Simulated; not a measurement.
# CH5ClOSi: molecular dynamics, part 2 of 2

Aim: follow the molecule's vibrations and see whether its bonds hold. The start is relaxed first. Runs: 250 steps of 0.5 fs under a Langevin thermostat at 1000 K; 250 steps of 0.25 fs under a Nosé-Hoover thermostat at 100 K. SMILES of the start: C[Si@H](O)Cl.

RKS PBE0-D4/STO-3G. Earlier steps stand in the parts before.

## (10) The log goes on: dynamics from the last frame of an earlier run

Output, continued, cut to the lines that bear on the results:

```text
md step   173: t =    43.25 fs  T =   242.7 K  F+E_penalty+E_count = -23289.04417737 eV  E_kin = 0.219598 eV  conserved = -23288.75945204 eV  (20 SCF iters)
[...]
md step   192: t =    48.00 fs  T =   279.7 K  F+E_penalty+E_count = -23289.09499549 eV  E_kin = 0.253057 eV  conserved = -23288.75944769 eV  (20 SCF iters)
[...]
md step   211: t =    52.75 fs  T =   193.0 K  F+E_penalty+E_count = -23289.03266396 eV  E_kin = 0.174611 eV  conserved = -23288.75948675 eV  (20 SCF iters)
[...]
md step   230: t =    57.50 fs  T =   192.2 K  F+E_penalty+E_count = -23289.04298908 eV  E_kin = 0.173887 eV  conserved = -23288.75951978 eV  (20 SCF iters)
[...]
md step   249: t =    62.25 fs  T =   181.7 K  F+E_penalty+E_count = -23289.04776556 eV  E_kin = 0.164443 eV  conserved = -23288.75941559 eV  (20 SCF iters)
[...]
Total energy: -23289.05214897 eV, -855.8568805881 hartree
Atom 0 at    -0.032004    -0.155620     0.434365 Å, force    -0.213459     1.481806     1.578526 eV/Å
Atom 1 at    -1.039367    -0.160380     1.831259 Å, force    -0.665459     0.357105    -1.294284 eV/Å
Atom 2 at    -1.955610     0.085469     1.398753 Å, force     0.839673    -0.263461     0.747130 eV/Å
Atom 3 at     1.705850    -0.436344     0.935851 Å, force     0.283390     0.969980    -0.152277 eV/Å
Atom 4 at     2.256690    -0.658307     0.048161 Å, force     0.664727    -0.627166    -0.924221 eV/Å
Atom 5 at     2.200144     0.454317     1.323530 Å, force    -0.350938     0.282900     0.311551 eV/Å
Atom 6 at     1.843862    -1.221886     1.640357 Å, force     0.079159    -1.003743     0.764961 eV/Å
Atom 7 at    -0.098931     1.075585    -0.328052 Å, force    -0.181887     0.039304     0.009406 eV/Å
Atom 8 at    -0.666460    -1.602126    -0.859871 Å, force    -0.455206    -1.236726    -1.040793 eV/Å
Dipole moment:     0.110782     0.444745     0.172724 e Å
```

It took 6 min on 1 thread of Arm Neoverse V2, shared host; peak memory 0.092 GiB.

## (11) Frames and traces

One step in 18; energies are changes from step 0:

| time (fs) | T (K) | potential energy change (meV/atom) | conserved energy change (meV/atom) |
| --- | --- | --- | --- |
| 0.0 | 100 | 0.0 | 0.00 |
| 4.5 | 238 | -13.9 | -0.02 |
| 9.0 | 404 | -30.8 | -0.03 |
| 13.5 | 288 | -19.7 | 0.00 |
| 18.0 | 293 | -21.0 | -0.02 |
| 22.5 | 248 | -17.3 | -0.03 |
| 27.0 | 202 | -13.5 | -0.01 |
| 31.5 | 295 | -24.0 | -0.02 |
| 36.0 | 212 | -17.0 | -0.02 |
| 40.5 | 151 | -11.7 | -0.01 |
| 45.0 | 302 | -28.2 | -0.03 |
| 49.5 | 254 | -25.3 | -0.02 |
| 54.0 | 151 | -16.4 | -0.01 |
| 58.5 | 211 | -23.7 | -0.03 |
| 62.5 | 186 | -22.5 | -0.02 |

time (fs), T (K) and a bar:
```
      0.0        100 
      2.8        171 #######
      5.5        254 ###############
      8.2        367 ###########################
     10.8        401 ##############################
     13.5        288 ###################
     16.2        341 ########################
     19.0        242 ##############
     21.8        240 ##############
     24.5        209 ###########
     27.2        211 ###########
     30.0        308 #####################
     32.5        276 ##################
     35.2        232 #############
     38.0        151 #####
     40.8        157 ######
     43.5        252 ###############
     46.2        311 #####################
     49.0        261 ################
     51.8        223 ############
     54.2        144 ####
     57.0        176 ########
     59.8        202 ##########
     62.5        186 #########
```

## (12) Snapshots as a file

Positions (Å) and forces (eV/Å):

```xyz
9
time_fs=7.8 T=338 dE=-0.2163
Si   -0.073   -0.134    0.433    1.036    0.712   -0.755
O    -0.962   -0.151    1.817    0.913   -0.649    1.496
H    -1.858    0.210    1.651   -1.537    0.623   -0.464
C     1.679   -0.462    0.940   -0.592   -0.062    0.439
H     2.365   -0.655    0.146    0.359   -0.520   -1.162
H     2.053    0.428    1.388    0.414    1.175    0.836
H     1.772   -1.251    1.679   -0.135   -0.323    0.119
H    -0.205    1.088   -0.352   -0.008   -0.086    0.198
Cl   -0.653   -1.619   -0.878   -0.450   -0.869   -0.706
9
time_fs=15.5 T=327 dE=-0.2156
Si   -0.030   -0.125    0.424   -1.735    0.347    1.651
O    -1.014   -0.158    1.864   -0.014    0.370   -1.149
H    -1.934    0.241    1.598    0.987   -0.414   -0.008
C     1.702   -0.442    0.961    1.214    0.503   -0.729
H     2.274   -0.638    0.013   -0.251   -0.488    1.250
H     2.209    0.436    1.413   -0.648   -0.318   -0.127
H     1.736   -1.260    1.701    0.262    0.039   -0.655
H    -0.261    1.067   -0.352    0.189    0.309   -0.067
Cl   -0.666   -1.632   -0.891   -0.004   -0.347   -0.167
9
time_fs=23.5 T=237 dE=-0.1470
Si   -0.018   -0.107    0.444   -1.574    0.065    1.160
O    -1.045   -0.161    1.880    0.503    0.437   -1.915
H    -1.920    0.234    1.495    0.464   -0.328    0.414
C     1.749   -0.408    0.959   -0.659    0.016   -0.052
H     2.211   -0.761    0.045    0.995    0.417   -0.341
H     2.265    0.451    1.452   -0.397   -0.761   -0.693
H     1.760   -1.285    1.600    0.070   -0.058    0.636
H    -0.263    1.102   -0.348    0.222   -0.215    0.275
Cl   -0.679   -1.651   -0.907    0.378    0.427    0.516
9
time_fs=31.2 T=299 dE=-0.2194
Si   -0.036   -0.091    0.485    0.549   -1.158   -0.984
O    -1.044   -0.155    1.837    1.254   -0.354    0.337
H    -1.893    0.191    1.462   -1.394    0.436   -0.203
C     1.764   -0.410    0.938   -0.853   -2.067   -0.511
H     2.345   -0.760    0.072   -0.238    0.489   -0.128
H     2.273    0.410    1.393    0.368    1.018    0.478
H     1.804   -1.278    1.614   -0.075    0.403    0.197
H    -0.212    1.110   -0.290   -0.074    0.285   -0.091
Cl   -0.685   -1.661   -0.913    0.463    0.949    0.907
9
time_fs=39.0 T=137 dE=-0.0900
Si   -0.044   -0.095    0.503    1.397   -0.705   -3.092
O    -1.036   -0.150    1.798   -1.837    0.134    1.525
H    -1.966    0.158    1.477    0.967   -0.282    0.288
C     1.756   -0.459    0.910    1.189    1.748    0.864
H     2.440   -0.656    0.050   -1.115   -0.537    0.429
H     2.254    0.456    1.358   -1.005   -0.800   -0.313
H     1.840   -1.218    1.701    0.099   -0.265   -0.518
H    -0.173    1.158   -0.239   -0.033   -0.251    0.044
Cl   -0.684   -1.657   -0.906    0.336    0.957    0.773
9
time_fs=47.0 T=301 dE=-0.2608
Si   -0.028   -0.116    0.467   -0.245   -0.662   -0.128
O    -1.056   -0.147    1.811   -0.015   -0.113    0.353
H    -1.993    0.117    1.502    0.562   -0.049   -0.174
C     1.763   -0.460    0.919   -1.897    0.330    0.371
H     2.327   -0.694    0.044    0.641   -0.260   -0.847
H     2.095    0.471    1.329    0.857    0.844    0.419
H     1.891   -1.224    1.671   -0.026   -0.487    0.245
H    -0.145    1.163   -0.197    0.015    0.017   -0.349
Cl   -0.677   -1.637   -0.886    0.109    0.382    0.111
9
time_fs=54.8 T=136 dE=-0.1357
Si   -0.018   -0.144    0.430   -1.430    0.904    2.257
O    -1.067   -0.152    1.838    2.075   -0.350   -0.765
H    -1.958    0.092    1.464   -1.007    0.306   -0.460
C     1.728   -0.437    0.938    0.904   -1.005   -0.648
H     2.258   -0.753   -0.006   -0.109    0.910    1.067
H     2.092    0.533    1.341    0.364   -0.862   -0.262
H     1.917   -1.288    1.640   -0.506    1.040   -0.248
H    -0.116    1.148   -0.238   -0.021   -0.286   -0.179
Cl   -0.669   -1.614   -0.867   -0.269   -0.656   -0.761
9
time_fs=62.5 T=186 dE=-0.2024
Si   -0.032   -0.156    0.434   -0.213    1.482    1.579
O    -1.039   -0.160    1.831   -0.665    0.357   -1.294
H    -1.956    0.086    1.399    0.840   -0.264    0.747
C     1.706   -0.436    0.936    0.283    0.970   -0.152
H     2.257   -0.658    0.048    0.665   -0.627   -0.924
H     2.200    0.454    1.323   -0.351    0.283    0.312
H     1.844   -1.222    1.640    0.079   -1.004    0.765
H    -0.099    1.076   -0.328   -0.182    0.039    0.009
Cl   -0.666   -1.602   -0.860   -0.455   -1.237   -1.041
```

Reading of run 2. The conserved energy strays from its start by at most 0.03 meV/atom, 0.1 % of the mean kinetic energy, so a step of 0.25 fs is short enough over this time. The bonds all hold.

## (13) Outcome

What follows sums up all 2 parts.

| quantity | value |
| --- | --- |
| relaxation of the start | 12 moves, 0.117 eV lower |
| run 1: length | 250 steps of 0.5 fs |
| run 1: temperature, first and last step | 889 and 896 K |
| run 1: temperature, second half | mean 715 K, from 430 to 930 K |
| run 1: potential energy, second half | +61 meV/atom from this run's first step |
| run 1: bonds formed or broken | 0 |
| run 2: length | 250 steps of 0.25 fs |
| run 2: temperature, first and last step | 100 and 186 K |
| run 2: temperature, second half | mean 216 K, from 134 to 312 K |
| run 2: potential energy, second half | -21 meV/atom from this run's first step |
| run 2: largest change of the conserved energy | 0.03 meV/atom |
| run 2: bonds formed or broken | 0 |

**Reading.** Mean temperatures of the second halves: 715 K, 216 K. No bond formed or broke in any run. Averages from a run of 62 fs with 9 atoms are rough. The nuclei move classically, without zero-point motion, which matters most for hydrogen. In so small a basis the energies are only a sketch.
